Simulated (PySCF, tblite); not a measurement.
**C5H7Cl2F− (doublet): geometry, infrared bands and EPR parameters**

Wanted: the infrared bands and EPR parameters of C5H7Cl2F− (doublet) (`C[C-](CF)[C](Cl)CCl`), by calculation.

Computed with tblite 0.8.0 and PySCF 2.14.0, with density-fitted response routines of our own, on a single molecule in the gas phase. Atoms count from 0, in the outputs and in this text.

## 1. The molecule as given

15 atoms, charge -1, multiplicity 2; geometry from: force field or distance geometry start.

Bonds of the start (Å): C0–C1 1.53, C1–C2 1.51, C2–F3 1.38, C1–C4 1.50, C4–Cl5 1.80, C4–C6 1.50, C6–Cl7 1.77, C0–H8 1.11, C0–H9 1.12, C0–H10 1.09, C2–H11 1.11, C2–H12 1.14, C6–H13 1.13, C6–H14 1.10.

## 2. Relaxing the molecule with GFN2-xTB

The job: settings as JSON, then the geometry in Å.

```
{"job": {"kind": "relax", "xc": "GFN2-xTB", "basis": "xTB"}, "charge": -1, "multiplicity": 2}
C     -1.432300    -0.968600    -0.203400
C     -0.407000     0.169500    -0.274800
C     -0.957600     1.214800     0.660500
F     -0.191700     2.355600     0.753900
C      0.878500    -0.457200     0.186300
Cl     0.770800    -2.192900    -0.286100
C      2.125100     0.064900    -0.455500
Cl     2.397300     1.790900    -0.174200
H     -1.497500    -1.384200    -1.225200
H     -2.403600    -0.558000     0.173400
H     -1.124300    -1.738500     0.506000
H     -1.314400     0.825400     1.634900
H     -1.927700     1.569600     0.174400
H      2.980900    -0.495000     0.035000
H      2.099200    -0.188400    -1.527200
```

Command:

```
OMP_NUM_THREADS=1 python probes_run.py task.json out
```

The driver reads the jobs from task.json and runs them one after another.

The log of the run:

```text
step      E/eV     max force
  0    -767.12021    2.488
  1    -767.44300    1.886
  2    -767.64736    1.157
  3    -767.77652    0.804
  4    -767.87206    0.612
  5    -767.91746    0.538
  6    -767.94595    0.395
  7    -767.96462    0.370
  8    -767.98360    0.412
  9    -768.00108    0.422
 10    -768.01490    0.304
 11    -768.02505    0.274
 12    -768.03355    0.222
 13    -768.04227    0.224
 14    -768.04972    0.217
 15    -768.05407    0.136
 16    -768.05695    0.135
 17    -768.05975    0.136
 18    -768.06361    0.156
 19    -768.06942    0.216
 20    -768.07712    0.224
 21    -768.08741    0.238
 22    -768.10319    0.296
 23    -768.13498    0.638
 24    -768.16505    1.091
 25    -768.21972    1.215
 26    -768.27792    1.250
 27    -768.40450    1.038
 28    -768.58980    0.952
 29    -768.71562    1.034
 30    -768.76788    0.787
 31    -768.79848    0.427
 32    -768.82053    0.401
 33    -768.84970    0.407
 34    -768.87216    0.344
 35    -768.89182    0.439
 36    -768.91075    0.539
 37    -768.93844    0.471
 38    -768.97234    0.570
 39    -769.00369    0.504
 40    -769.02672    0.322
 41    -769.04588    0.341
 42    -769.06480    0.365
 43    -769.08591    0.397
 44    -769.10396    0.422
 45    -769.12455    0.334
 46    -769.14585    0.294
 47    -769.16828    0.350
 48    -769.19523    0.353
 49    -769.22819    0.430
 50    -769.26526    0.452
 51    -769.31504    0.483
 52    -769.36432    0.772
 53    -769.43427    0.763
 54    -769.48233    0.790
 55    -769.53992    0.751
 56    -769.56072    0.445
 57    -769.58392    0.388
 58    -769.60944    0.415
 59    -769.62669    0.330
 60    -769.63547    0.323
 61    -769.64338    0.238
 62    -769.64886    0.168
 63    -769.65313    0.186
 64    -769.65731    0.194
 65    -769.66334    0.208
 66    -769.67283    0.256
 67    -769.68638    0.250
 68    -769.69878    0.233
 69    -769.70666    0.245
 70    -769.71528    0.272
 71    -769.72671    0.252
 72    -769.73916    0.335
 73    -769.74973    0.360
 74    -769.76089    0.339
 75    -769.77834    0.296
 76    -769.79258    0.252
 77    -769.80779    0.249
 78    -769.81730    0.298
 79    -769.82086    0.353
 80    -769.83289    0.242
 81    -769.84141    0.233
 82    -769.85053    0.209
 83    -769.85807    0.231
 84    -769.86970    0.299
 85    -769.87891    0.287
 86    -769.89448    0.295
 87    -769.90570    0.303
 88    -769.91835    0.256
 89    -769.92938    0.272
 90    -769.93963    0.217
 91    -769.94741    0.210
 92    -769.95278    0.184
 93    -769.95635    0.180
 94    -769.95951    0.120
 95    -769.96312    0.131
 96    -769.96560    0.149
 97    -769.96809    0.123
 98    -769.96987    0.118
 99    -769.97161    0.084
100    -769.97325    0.092
101    -769.97513    0.131
102    -769.97721    0.151
103    -769.97909    0.107
104    -769.98058    0.072
105    -769.98164    0.064
106    -769.98240    0.069
107    -769.98314    0.082
108    -769.98405    0.083
109    -769.98527    0.083
110    -769.98686    0.095
111    -769.98860    0.095
112    -769.99015    0.096
113    -769.99159    0.124
114    -769.99308    0.118
115    -769.99452    0.085
116    -769.99547    0.067
117    -769.99611    0.067
118    -769.99665    0.069
119    -769.99731    0.073
120    -769.99800    0.063
121    -769.99844    0.033
122    -769.99860    0.022
123    -769.99866    0.024
124    -769.99871    0.024
125    -769.99881    0.022
126    -769.99892    0.021
127    -769.99898    0.018
128    -769.99901    0.010
129    -769.99902    0.006
```

Relaxation path: (not every step is listed)

```
step  energy from step 0 (eV)  largest force (eV/Å)
   0                   0.0000                2.4878
   1                  -0.3228                1.8864
   2                  -0.5272                1.1572
   3                  -0.6563                0.8042
   4                  -0.7518                0.6124
   5                  -0.7972                0.5381
   6                  -0.8257                0.3947
   7                  -0.8444                0.3703
   8                  -0.8634                0.4117
  19                  -0.9492                0.2161
  30                  -1.6477                0.7870
  41                  -1.9257                0.3415
  52                  -2.2441                0.7724
  63                  -2.5329                0.1864
  74                  -2.6407                0.3392
  85                  -2.7587                0.2872
  96                  -2.8454                0.1494
 107                  -2.8629                0.0816
 118                  -2.8764                0.0690
 124                  -2.8785                0.0244
 125                  -2.8786                0.0224
 126                  -2.8787                0.0212
 127                  -2.8788                0.0176
 128                  -2.8788                0.0102
 129                  -2.8788                0.0065
```

Distances of close pairs at the start and the end, largest changes first:

```
  bond  before (Å)  after (Å)  change (Å)
C6–Cl7       1.770      2.501      +0.731
 C1–C4       1.503      1.378      -0.125
 C4–C6       1.496      1.377      -0.119
C6–H13       1.134      1.074      -0.060
C2–H12       1.142      1.096      -0.045
C4–Cl5       1.802      1.757      -0.045
 C2–F3       1.377      1.413      +0.035
 C0–C1       1.533      1.498      -0.035
```

The next job starts from the end point, and lists it.

## 3. Infrared spectrum with GFN2-xTB

The job: settings as JSON, then the geometry in Å.

```
{"job": {"kind": "ir", "xc": "GFN2-xTB", "basis": "xTB"}, "charge": -1, "multiplicity": 2}
C     -1.608864    -1.174229    -0.018395
C     -0.458901    -0.214519    -0.058013
C     -0.748443     1.173619     0.385175
F     -1.297335     1.964365    -0.648660
C      0.826417    -0.550256    -0.423856
Cl     1.167658    -2.261845    -0.628058
C      1.910439     0.279257    -0.603090
Cl     2.652195     0.949434     1.689433
H     -1.379763    -2.085748    -0.564514
H     -2.493280    -0.711789    -0.462010
H     -1.858150    -1.445985     1.012739
H      0.150486     1.692002     0.720261
H     -1.512754     1.188566     1.171168
H      2.878005    -0.125135    -0.834183
H      1.767877     1.330252    -0.759909
```

The log of the run:

```text
mode    cm-1     km/mol
  1      45.6      2.86
  2      55.8      3.72
  3      72.8      2.95
  4      82.5      1.92
  5      95.3      5.45
  6     189.3     14.42
  7     233.0     47.12
  8     252.6      0.66
  9     347.1      9.24
 10     371.8      5.58
 11     376.2      0.78
 12     476.4      5.33
 13     530.2      9.10
 14     618.2     11.01
 15     675.6      2.93
 16     769.3      5.30
 17     835.3     42.44
 18     866.9    151.16
 19     948.1      4.75
 20     993.8     31.12
 21    1033.3      1.09
 22    1069.3     45.91
 23    1192.9     10.88
 24    1246.1     37.22
 25    1293.2     13.75
 26    1297.4     24.42
 27    1397.6      0.93
 28    1426.4      3.25
 29    1446.2      3.82
 30    1483.8      1.56
 31    1489.6      1.56
 32    1536.2     14.64
 33    2912.3     25.01
 34    2917.7     75.52
 35    2970.0     75.53
 36    2994.4      6.30
 37    3040.6     32.91
 38    3135.7      7.75
 39    3167.2     17.80
```

The strongest bands and the atoms that carry them (share of the mass-weighted mode):

| cm⁻¹ | km/mol | atoms |
| --- | --- | --- |
| 233 | 47.1 | C6 46 %, Cl7 18 % |
| 835 | 42.4 | C2 30 %, C0 15 %, C4 13 % |
| 867 | 151.2 | C2 52 %, F3 26 % |
| 1069 | 45.9 | C4 26 %, H14 17 %, C6 10 % |
| 1246 | 37.2 | C1 64 % |
| 2918 | 75.5 | H10 78 % |
| 2970 | 75.5 | H9 88 % |
| 3041 | 32.9 | H8 93 % |

The optimised geometry no longer has the bonds of the starting formula, so what follows describes that rearranged structure.

## 4. EPR parameters: B3LYP/pcH-1

The job, as its differences from that of step 3:

```diff
@@ -1,2 +1,2 @@
-{"job": {"kind": "ir", "xc": "GFN2-xTB", "basis": "xTB"}, "charge": -1, "multiplicity": 2}
+{"job": {"kind": "epr", "basis": "pcH-1"}, "charge": -1, "multiplicity": 2}
 C     -1.608864    -1.174229    -0.018395
```

Level: UKS B3LYP, pcH-1 on C Cl F H, non-relativistic, mean-field spin-orbit, GIAO.

The log of the run:

```text
UKS, coarse grid
  cycle   1  E = -1214.90776951  |g| = 5.11e-01
  cycle   2  E = -1214.80350119  |g| = 7.31e-01
  cycle   3  E = -1215.02008141  |g| = 1.37e-01
  cycle   4  E = -1215.02773975  |g| = 7.08e-02
  cycle   5  E = -1215.03043222  |g| = 1.80e-02
  cycle   6  E = -1215.03058109  |g| = 6.45e-03
  cycle   7  E = -1215.03060953  |g| = 3.95e-03
  cycle   8  E = -1215.03061943  |g| = 1.26e-03
  cycle   9  E = -1215.03062193  |g| = 8.44e-04
UKS, final grid
  cycle   1  E = -1215.03064286  |g| = 1.32e-03
  cycle   2  E = -1215.03064130  |g| = 2.31e-03
  cycle   3  E = -1215.03064363  |g| = 1.76e-04
  cycle   4  E = -1215.03064365  |g| = 6.61e-05
  cycle   5  E = -1215.03064365  |g| = 4.03e-05
  cycle   6  E = -1215.03064365  |g| = 9.26e-06
E = -1215.03064365 Eh   <S^2> = 0.7650 (exact 0.7500)
g shifts (ppm)      1          2          3
  rmc          -201       -201       -201
  gc              2         54         45
  oz_so          63       4693      10154
  total        -136       4547       9998
hyperfine (MHz)  atom isotope    a_iso     a_fc   dipolar eigenvalues
    0   13C     -17.13     -17.13     -1.03     -0.05      1.08
    1   13C      41.67      41.69    -38.72    -37.58     76.30
    2   13C     -14.01     -14.00     -1.48     -1.13      2.61
    3   19F     191.63     191.27    -46.51    -43.94     90.45
    4   13C     -37.79     -37.78    -14.92      5.42      9.50
    5  35Cl       5.10       5.04     -4.57     -1.12      5.69
    6   13C      79.76      80.05    -41.05    -40.09     81.14
    7  35Cl      58.25      56.10    -38.66    -38.15     76.81
    8    1H       4.39       4.39     -2.28     -1.90      4.18
    9    1H      36.46      36.46     -2.58     -2.10      4.68
   10    1H      56.93      56.94     -2.57     -2.23      4.80
   11    1H       2.07       2.08     -3.29     -0.40      3.69
   12    1H      15.12      15.12     -2.98     -1.89      4.87
   13    1H     -26.89     -26.87    -19.34     -3.13     22.47
   14    1H     -28.30     -28.29    -16.93     -3.68     20.60
```

Wall time 1.9 min (1 thread of Arm Neoverse V1, shared host); peak memory 0.97 GiB.

Principal g values 2.00218, 2.00687, 2.01232; g(iso) = 2.00712, against 2.00232 for a free electron.

Hyperfine couplings, nucleus by nucleus at this fixed geometry (no averaging over rotations):

```csv
nuclei,isotope,a(iso) (MHz),"a(iso) (G, at g = 2.0023)",largest dipolar term (MHz)
F3,19F,191.6,68.4,90.4
C6,13C,79.8,28.5,81.1
Cl7,35Cl,58.3,20.8,76.8
H10,1H,56.9,20.3,4.8
C1,13C,41.7,14.9,76.3
C4,13C,-37.8,-13.5,-14.9
H9,1H,36.5,13.0,4.7
H14,1H,-28.3,-10.1,20.6
H13,1H,-26.9,-9.6,22.5
C0,13C,-17.1,-6.1,1.1
H12,1H,15.1,5.4,4.9
C2,13C,-14.0,-5.0,2.6
Cl5,35Cl,5.1,1.8,5.7
H8,1H,4.4,1.6,4.2
```

Mulliken spin populations:

C0 -0.04; C1 0.47; C2 -0.01; F3 0.02; C4 -0.13; Cl5 0.01; C6 0.46; Cl7 0.21; H8 0.00; H9 0.01; H10 0.02; H11 0.00; H12 0.01; H13 -0.02; H14 -0.02

Orbitals, density, ELF and potential are computed afterwards from the orbital file.

ELF in a plane through or near 8 of the atoms.

Ten even steps from '0' (0.00) to '9' (1.00):
```
0000000000000000000000000000
0000000000000000000000000000
0000000000000000000000000000
0000000000000000000000000000
0000000000000000000000000000
0000000000375211100000000000
0000000000499743421000000000
0000000000079712531000000000
0000000254102688600267510000
0000001577511443554899840000
0000012522665835785899830000
0000289964848684752364300000
0000699982356520289972000000
0000388500276774079995100000
0000010005763278116993000000
0000000037883588500010000000
0000000025677776300000000000
0000000001222221000000000000
0000000000000000000000000000
0000000000000000000000000000
```
The map spans 10.7 Å across and 10.4 Å up, centred on the molecule. Atoms in the plane (x, y in Å): C0 (1.9, -0.6), C1 (0.5, -0.1), C2 (0.4, 1.4), C4 (-0.6, -0.9), Cl5 (-0.4, -2.6), C6 (-1.9, -0.5), H8 (1.9, -1.7), H13 (-2.7, -1.2).

log10 of the density (e/Å³) in the same plane.

Ten even steps from '0' (-4.0) to '9' (1.5):
```
0000000000000000000000000000
0000000000000000000000000000
0000000000000000000000000000
0000000000112222221100000000
0000000012233444433210000000
0000112223455566554321000000
0001223334456777655321100000
0012334444456788755433210000
0112344555555677655554431000
0112345677666778766666532100
0012355677777779777776542100
0012456777789776778765532100
0012456766677765577765432000
0002344555677776566654321000
0001233445678876555543210000
0000012345678776543332100000
0000001234566665432110000000
0000000123344443321000000000
0000000012233332100000000000
0000000000011110000000000000
```
The map spans 10.7 Å across and 10.4 Å up, centred on the molecule. Atoms in the plane (x, y in Å): C0 (1.9, -0.6), C1 (0.5, -0.1), C2 (0.4, 1.4), C4 (-0.6, -0.9), Cl5 (-0.4, -2.6), C6 (-1.9, -0.5), H8 (1.9, -1.7), H13 (-2.7, -1.2).

On the surface of density 0.002 e/bohr³ the electrostatic potential runs from -5.73 V near Cl7 to -2.34 V near H9.

The spin density lies nearest to C1, C6 about 28 % each; Cl7 18 %; C4 7 % (beta excess).

## 5. Results

| quantity | value |
| --- | --- |
| strongest single infrared mode (GFN2-xTB) | 867 cm⁻¹, 151 km/mol |
| zero-point energy (GFN2-xTB) | 65.6 kcal/mol |
| g(iso) (B3LYP) | 2.00712 |
| ⟨S²⟩ | 0.765 (exact 0.75) |
| largest a(iso) | 19F on F3, 191.6 MHz |

What this shows: The optimisation took 129 steps and gained 2.879 eV; among the close pairs (by a distance rule), C6–Cl7 changed most, from 1.770 to 2.501 Å. The frame itself reshapes: C6···Cl7 goes from 1.77 to 2.50 Å. No mode is imaginary among the 39: a minimum at this level. The strongest single mode, at 867 cm⁻¹, moves mainly C2 and F3. GFN2-xTB is a fitted tight-binding method: band positions and strengths are rough. Its intensities can rank the bands wrongly. The structure rearranged or came apart on optimisation; the results belong to the end geometry, not to the formula as drawn. The largest spin populations lie on C1 (0.47 e), C6 (0.46 e). The isotropic g lies 4.8 ppt above the free-electron value. The records flag this anion as possibly unbound in the gas phase, so the basis may hold the extra electron. These values are for one conformer; the search (at its own cheap level) found 2 more, at 0.02, 1.54 kcal/mol (those within 0.05 may be mirror or relabelled copies), and measured spectra average over such forms.
